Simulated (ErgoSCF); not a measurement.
# CdH2 (SMILES [H][Cd][H]): SVWN3(Ergo)/STO-3G

What is the energy change on altering one bond length of CdH2 at SVWN3(Ergo)/STO-3G? 

The results are computed with ErgoSCF 3.8.

11 further runs of the same task are left out: 9 that didn't finish, 2 set aside as unsound or not needed.

### Step 1. Starting point

The species is CdH2 (3 atoms), meant as a singlet with charge 0. As SMILES, `[H][Cd][H]`. Geometry: a GFN2-xTB relaxation, a rough one for these elements and not checked as a minimum.

Bond lengths: Cd1–H2 1.657 Å, Cd1–H3 1.658 Å. Angles: H2–Cd1–H3 180.0°.

### Step 2. The energy at SVWN3(Ergo)/STO-3G

File mol.xyz:

```xyz
3

Cd     0.000260     0.000150     0.000510
H     -0.017450    -0.021530     1.657160
H      0.017190     0.021380    -1.657670
```

File ergo.in:

```
set_nthreads("env")
molecule "mol.xyz"
tmpdir = "."
use_6_d_functions = 1
scf.max_number_of_iterations = 80
scf.output_mulliken_pop = 1
basis = "STO-3G"
scf.use_diagonalization = 1
XC.type = "GC2"
run "SVWN3"
```

Launch:

```sh
ergo < ergo.in
```

Standard output:

```text
[...]
INMA  use_6_d_functions := 1
[...]
INSC Energy   1 =      -5356.58271280850
[...]
INDE E_LUMO =          0.09955280628
[...]
INSC Energy  13 =      -5413.67593673373  ( diff     -0.000000004951289 )
[...]
RESC CONVERGED after  13 iterations.
RESC FINAL ENERGY:      -5413.67593673373
[...]
INSC SCF: dipole_moment_x [atomic units] =       0.00029400
INSC SCF: dipole_moment_y [atomic units] =       0.00016946
INSC SCF: dipole_moment_z [atomic units] =       0.00059936
[...]
```

Wall time 3.3 s (1 thread of Arm Neoverse N1, shared host).

### Step 3. The distorted shape at the same level

File input.xyz:

```xyz
3

Cd     0.001106     0.001211    -0.082381
H     -0.016604    -0.020469     1.574269
H      0.017190     0.021380    -1.657670
```

File run.inp:

```
set_nthreads(1)
molecule "input.xyz"
basis = "STO-3G"
scf.use_diagonalization = 1
XC.type = "GC2"
scf.output_mulliken_pop = 1
tmpdir = "."
scf.max_number_of_iterations = 80
use_6_d_functions = 1
run "SVWN3"
```

Launch:

```sh
ergo run.inp
```

Standard output:

```text
[...]
INMA  use_6_d_functions := 1
[...]
INSC Energy   1 =      -5356.66373020264
[...]
INDE E_LUMO =          0.09827535326
[...]
INSC Energy  14 =      -5413.68213229281  ( diff     -0.000000000016371 )
[...]
RESC CONVERGED after  14 iterations.
RESC FINAL ENERGY:      -5413.68213229281
[...]
INSC SCF: dipole_moment_x [atomic units] =       0.00060563
INSC SCF: dipole_moment_y [atomic units] =       0.00055810
INSC SCF: dipole_moment_z [atomic units] =      -0.02957550
[...]
```

Run time: 3.6 s. Hardware: 1 thread of Arm Neoverse N1, shared host.

### Step 4. What came out

At SVWN3(Ergo)/STO-3G:

| quantity | value |
| --- | --- |
| first shape: total energy | -5413.67594 Eh |
| first shape: dipole moment | 0.00 D |
| distorted shape: total energy | -5413.68213 Eh |
| distorted shape: dipole moment | 0.08 D |
| energy change with the Cd1–H3 bond shortened from 1.658 to 1.576 Å | -0.169 eV |

**Reading.** With the Cd1–H3 bond shortened from 1.658 to 1.576 Å the energy falls by 0.17 eV (3.9 kcal/mol). The first shape isn't relaxed at this level, so the change isn't measured from a minimum. The minimal basis adds a large error of its own. Mulliken charges (first shape) run from -0.14 on H3 to +0.28 on Cd1; they depend strongly on the basis. Relativity is left out (first shape) although the molecule holds a heavy atom. Mulliken charges (distorted shape) run from -0.14 on H2 to +0.27 on Cd1; they depend strongly on the basis. Relativity is left out (distorted shape) although the molecule holds a heavy atom.
